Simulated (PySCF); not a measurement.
# In³⁺: spin, charge, geometry and surroundings

How does In³⁺ answer to another spin, charge, distance or environment?

Method: each script names its method and basis; program: PySCF 2.14.0.

### 1 The atom

In³⁺: 1 atom, charge 3, spin multiplicity 1.

### 2 The run that the others are compared with

Input file input.py:

```python
from pyscf import gto, scf, mp

mol = gto.M(
    atom='In 0 0 0',
    basis='def2-svp',
    ecp={'In': 'def2-svp'},
    charge=3,
    spin=0,
    symmetry=True,
    verbose=4,
)
mf = scf.RHF(mol)
mf.kernel()
mp.MP2(mf, frozen=4).kernel()
mf.dip_moment()
print('orbital energies (hartree):', mf.mo_energy[..., max(0, mol.nelec[1]-3):mol.nelec[0]+3].round(4))
```

Started as:

```bash
$ python input.py
```

The log of this run is left out.

Base result: E(SCF) = -187.412820 Eh, 6 cycles, E(MP2) − E(SCF) = -0.00947 Eh.

### 3 Electric field 0.01 a.u.

Variant 1 changes electric field: none → 0.01 a.u.; point-group symmetry: on → off.

Changes to input.py since step 2:

```diff
@@ -8,3 +8,2 @@
     spin=0,
-    symmetry=True,
     verbose=4,
@@ -12,2 +11,7 @@
 mf = scf.RHF(mol)
+field = 0.01  # electric field along z, atomic units
+h = mf.get_hcore() + field*mol.intor('int1e_r')[2]
+mf.get_hcore = lambda *args: h
+e_nuc = mol.energy_nuc() - field*mol.atom_charges() @ mol.atom_coords()[:, 2]
+mf.energy_nuc = lambda *args: e_nuc
 mf.kernel()
```

Started as:

```bash
$ python input.py
```

What it wrote, shortened:

```text
[lines on the frontier levels of each cycle are left out]
PySCF version 2.14.0

[INPUT] verbose = 4
[INPUT] num. atoms = 1
[INPUT] num. electrons = 18
[INPUT] charge = 3
[INPUT] spin (= nelec alpha-beta = 2S) = 0
[INPUT] symmetry False subgroup None
[INPUT] Mole.unit = angstrom
[INPUT] Symbol           X                Y                Z      unit          X                Y                Z       unit  Magmom
[INPUT]  1 In     0.000000000000   0.000000000000   0.000000000000 AA    0.000000000000   0.000000000000   0.000000000000 Bohr   0.0

nuclear repulsion = 0
number of shells = 10
number of NR pGTOs = 61
number of NR cGTOs = 26
basis = def2-svp
ecp = {'In': 'def2-svp'}

******** <class 'pyscf.scf.hf.RHF'> ********
method = RHF
initial guess = minao
damping factor = 0
level_shift factor = 0
DIIS = <class 'pyscf.scf.diis.CDIIS'>
diis_start_cycle = 1
diis_space = 8
diis_damp = 0
SCF conv_tol = 1e-09
SCF conv_tol_grad = None
SCF max_cycles = 50
direct_scf = True
direct_scf_tol = 1e-13
Set gradient conv threshold to 3.16228e-05
Initial guess from minao.
init E= -167.723452264112
cycle= 1 E= -187.33570858843  delta_E= -19.6  |g|= 0.832  |ddm|= 11.9
cycle= 2 E= -187.412387469994  delta_E= -0.0767  |g|= 0.12  |ddm|= 0.521
cycle= 3 E= -187.41287432772  delta_E= -0.000487  |g|= 0.00366  |ddm|= 0.0272
cycle= 4 E= -187.412877242359  delta_E= -2.91e-06  |g|= 0.000604  |ddm|= 0.00301
cycle= 5 E= -187.41287726395  delta_E= -2.16e-08  |g|= 1.99e-05  |ddm|= 0.000228
cycle= 6 E= -187.41287726406  delta_E= -1.1e-10  |g|= 2.01e-06  |ddm|= 1.98e-05
Extra cycle  E= -187.412877264061  delta_E= -1.71e-12  |g|= 5.25e-07  |ddm|= 2.41e-06
converged SCF energy = -187.412877264061

******** <class 'pyscf.mp.mp2.RMP2'> ********
nocc = 5, nmo = 22
frozen orbitals 4
E(RMP2) = -187.422353118926  E_corr = -0.00947585486509445
E(SCS-RMP2) = -187.421842610009  E_corr = -0.0089653459476692
E_corr(same-spin) = -0.00277578448897401
E_corr(oppo-spin) = -0.00670007037612045

WARN: System has nonzero charge 3; the dipole moment is origin-dependent.
Location of origin: [0. 0. 0.]

Dipole moment(X, Y, Z, Debye):  0.00000, -0.00000,  0.02903
orbital energies (hartree): [-2.0809 -2.0809 -2.0809 -0.9741 -0.717  -0.717 ]
```

Run time: 0.64 s. Hardware: 1 thread, shared host.

Outcome: E(SCF) = -187.412877 Eh, 6 cycles, E(MP2) − E(SCF) = -0.00948 Eh.

### 4 Charge +4 (doublet, UHF)

Variant 2 changes charge: 3 → 4; spin (2S): 0 → 1; SCF type: RHF → UHF.

Input file input.py:

```python
from pyscf import gto, scf, mp

mol = gto.M(
    atom='In 0 0 0',
    basis='def2-svp',
    ecp={'In': 'def2-svp'},
    charge=4,
    spin=1,
    symmetry=True,
    verbose=4,
)
mf = scf.UHF(mol)
mf.kernel()
mp.MP2(mf, frozen=4).kernel()
mf.dip_moment()
print('orbital energies (hartree):', [e[max(0, n-3):n+3].round(4) for e, n in zip(mf.mo_energy, mol.nelec)])
```

Started as:

```bash
$ python input.py
```

What it wrote, shortened:

```text
[lines on the frontier levels of each cycle are left out]
[... 4 set-up lines left out, the same as in an earlier log ...]
[INPUT] num. electrons = 17
[INPUT] charge = 4
[INPUT] spin (= nelec alpha-beta = 2S) = 1
[INPUT] symmetry True subgroup None
[... 5 set-up lines left out, the same as in an earlier log ...]
point group symmetry = SO3
symmetry origin: [0. 0. 0.]
symmetry axis x: [1. 0. 0.]
symmetry axis y: [0. 1. 0.]
symmetry axis z: [0. 0. 1.]
num. orbitals of irrep s+0 = 4
num. orbitals of irrep p-1 = 4
num. orbitals of irrep p+0 = 4
num. orbitals of irrep p+1 = 4
num. orbitals of irrep d-2 = 2
num. orbitals of irrep d-1 = 2
num. orbitals of irrep d+0 = 2
num. orbitals of irrep d+1 = 2
num. orbitals of irrep d+2 = 2
[... 6 set-up lines left out, the same as in an earlier log ...]
******** <class 'pyscf.scf.uhf_symm.SymAdaptedUHF'> ********
method = SymAdaptedUHF
[... 12 set-up lines left out, the same as in an earlier log ...]
number electrons alpha = 9  beta = 8
Freeze 0 electrons in irreps []
    17 free electrons in irreps s+0 p-1 p+0 p+1 d-2 d-1 d+0 d+1 d+2
[... 1 set-up line left out, the same as in an earlier log ...]
init E= -167.723452264112

cycle= 1 E= -185.365274111908  delta_E= -17.6  |g|= 0.463  |ddm|= 8.43
cycle= 2 E= -185.374888862235  delta_E= -0.00961  |g|= 0.0225  |ddm|= 0.136
cycle= 3 E= -185.374925707208  delta_E= -3.68e-05  |g|= 0.000793  |ddm|= 0.00531
cycle= 4 E= -185.374925949194  delta_E= -2.42e-07  |g|= 0.000107  |ddm|= 0.00054
cycle= 5 E= -185.374925953214  delta_E= -4.02e-09  |g|= 9.04e-06  |ddm|= 7.44e-05
cycle= 6 E= -185.374925953241  delta_E= -2.71e-11  |g|= 6.63e-07  |ddm|= 5.96e-06
Extra cycle  E= -185.374925953241  delta_E= -1.99e-13  |g|= 1.28e-07  |ddm|= 4.24e-07
converged SCF energy = -185.374925953241  <S^2> = 0.75004709  2S+1 = 2.0000471

******** <class 'pyscf.mp.ump2.UMP2'> ********
nocc = (np.int64(5), np.int64(4)), nmo = (22, 22)
frozen orbitals 4
E(UMP2) = -185.379305510371  E_corr = -0.00437955713019717
E(SCS-UMP2) = -185.379210476141  E_corr = -0.00428452289981796
E_corr(same-spin) = -0.00112032191125228
E_corr(oppo-spin) = -0.00325923521894488

WARN: System has nonzero charge 4; the dipole moment is origin-dependent.
Location of origin: [0. 0. 0.]

Dipole moment(X, Y, Z, Debye):  0.00000,  0.00000,  0.00000
orbital energies (hartree): [array([-2.7828, -2.7828, -2.7716, -1.4169, -1.1031, -1.1031]), array([-2.7428, -2.7428, -2.7259, -2.0014, -1.4045, -1.0937])]
```

Wall time 0.67 s (1 thread, shared host).

This run: E(SCF) = -185.374926 Eh (+55.4539 eV), 6 cycles, E(MP2) − E(SCF) = -0.00438 Eh, ⟨S²⟩ = 0.750.

### 5 Electric field 0.005 a.u.

Variant 3 changes electric field: none → 0.005 a.u.; point-group symmetry: on → off.

Changes to input.py since step 2:

```diff
@@ -8,3 +8,2 @@
     spin=0,
-    symmetry=True,
     verbose=4,
@@ -12,2 +11,7 @@
 mf = scf.RHF(mol)
+field = 0.005  # electric field along z, atomic units
+h = mf.get_hcore() + field*mol.intor('int1e_r')[2]
+mf.get_hcore = lambda *args: h
+e_nuc = mol.energy_nuc() - field*mol.atom_charges() @ mol.atom_coords()[:, 2]
+mf.energy_nuc = lambda *args: e_nuc
 mf.kernel()
```

Started as:

```bash
$ python input.py
```

What it wrote, shortened:

```text
[lines on the frontier levels of each cycle are left out]
[... 35 set-up lines left out, the same as in an earlier log ...]
init E= -167.723452264112
cycle= 1 E= -187.335678264758  delta_E= -19.6  |g|= 0.832  |ddm|= 11.9
cycle= 2 E= -187.412345121877  delta_E= -0.0767  |g|= 0.12  |ddm|= 0.52
cycle= 3 E= -187.412831524  delta_E= -0.000486  |g|= 0.00365  |ddm|= 0.0272
cycle= 4 E= -187.412834414955  delta_E= -2.89e-06  |g|= 0.000601  |ddm|= 0.003
cycle= 5 E= -187.412834435302  delta_E= -2.03e-08  |g|= 1.71e-05  |ddm|= 0.000219
cycle= 6 E= -187.412834435364  delta_E= -6.12e-11  |g|= 1.04e-06  |ddm|= 1.43e-05
Extra cycle  E= -187.412834435364  delta_E= -5.12e-13  |g|= 2.6e-07  |ddm|= 1.18e-06
converged SCF energy = -187.412834435364

******** <class 'pyscf.mp.mp2.RMP2'> ********
nocc = 5, nmo = 22
frozen orbitals 4
E(RMP2) = -187.422308113596  E_corr = -0.00947367823233621
E(SCS-RMP2) = -187.421797758484  E_corr = -0.00896332311975353
E_corr(same-spin) = -0.00277510472198069
E_corr(oppo-spin) = -0.00669857351035552

WARN: System has nonzero charge 3; the dipole moment is origin-dependent.
Location of origin: [0. 0. 0.]

Dipole moment(X, Y, Z, Debye):  0.00000, -0.00000,  0.01451
orbital energies (hartree): [-2.0809 -2.0809 -2.0809 -0.9735 -0.7167 -0.7167]
```

It took 0.63 s on 1 thread, shared host.

Outcome: E(SCF) = -187.412834 Eh, 6 cycles, E(MP2) − E(SCF) = -0.00947 Eh.

### 6 Comparison

| run | E(SCF) (hartree) | from base (eV) | cycles | gap, α spin (eV) | after the SCF |
| --- | --- | --- | --- | --- | --- |
| base | -187.412820 | 0 | 6 | 30.14 | MP2 correlation -0.258 eV |
| electric field 0.01 a.u. | -187.412877 | not comparable | 6 | 30.12 | MP2 correlation -0.258 eV |
| charge +4 (doublet, UHF) | -185.374926 | +55.4539 | 6 | 36.86 | MP2 correlation -0.119 eV |
| electric field 0.005 a.u. | -187.412834 | not comparable | 6 | 30.13 | MP2 correlation -0.258 eV |

**Reading.** At the SCF level, going to the doublet with one electron fewer costs 55.45 eV at fixed geometry, against 56.62 eV for the negative of the highest filled level.
